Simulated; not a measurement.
# CsI: the cost of one run

Program: an electronic-structure code. Level of theory: DFT PBE, scalar-relativistic, plane waves, PAW. These are calculated values, not measurements.

1 further run of the same task is left out (it didn't finish).

## 1. The structure to begin with

Symmetry: Pmmn, No. 59, orthorhombic system. Conventional cell: a = 5.525 Å, b = 7.833 Å, c = 5.491 Å, α = 90.00°, β = 90.00°, γ = 90.00°. Cs (site symmetry mm2) has 6 I at 3.88 to 3.92 Å as nearest neighbours. I (site symmetry mm2) is surrounded by 6 Cs at 3.88 to 3.92 Å.

As a file:

```
Cs I
1.0
     5.52542    0.00000    0.00000
     0.00000    7.83305    0.00000
     0.00000    0.00000    5.49137
Cs I
2 2
Direct
  0.00000 0.00000 0.24182
  0.50000 0.50000 0.75818
  0.00000 0.50000 0.26235
  0.50000 0.00000 0.73765
```

The structure comes from the Materials Project (structure only).

## 2. Random moves and strain, cell strained

The change: strain xx, yy, zz, yz, xz, xy = +5.6, +2.7, +2.5, +1.0, -0.8, +1.5 %; atoms moved by 0.15 Å root mean square, at most 0.22 Å.

input.yaml reads:

```yaml
crystal:
  lattice:
    - [5.8341250993, 0.0837653655, -0.0465240355]
    - [0.1187490886, 8.0461907214, 0.0751973121]
    - [-0.0462373239, 0.0527171389, 5.6260719127]
  atoms:
    - { symbol: Cs, position: [-0.0209631127, 0.023455732, 0.2460170085] }
    - { symbol: Cs, position: [0.511921266, 0.5025188134, 0.7541450641] }
    - { symbol: I, position: [-0.0052394208, 0.4954653698, 0.2652690186] }
    - { symbol: I, position: [0.5142830774, -0.0214399153, 0.7345670878] }
basis:
  ecutwfc: 420
kpoints:
  mp_grid: { grid: [4, 4, 4] }
hamiltonian:
  xc: pbe
scf:
  occupations: { method: gaussian, width: 0.02 }
output:
  forces: true
  stress: true
  eigenvalues: true
```

On the command line:

```bash
dft run input.yaml --threads 1 --pin off --max-ram 1331MiB --backend cpu --events-out ev --progress --plain --runs-dir out
```

What time and memory should one allow on 1 thread of an Arm CPU, shared host?

About 28 s, with a peak of 0.52 GiB.
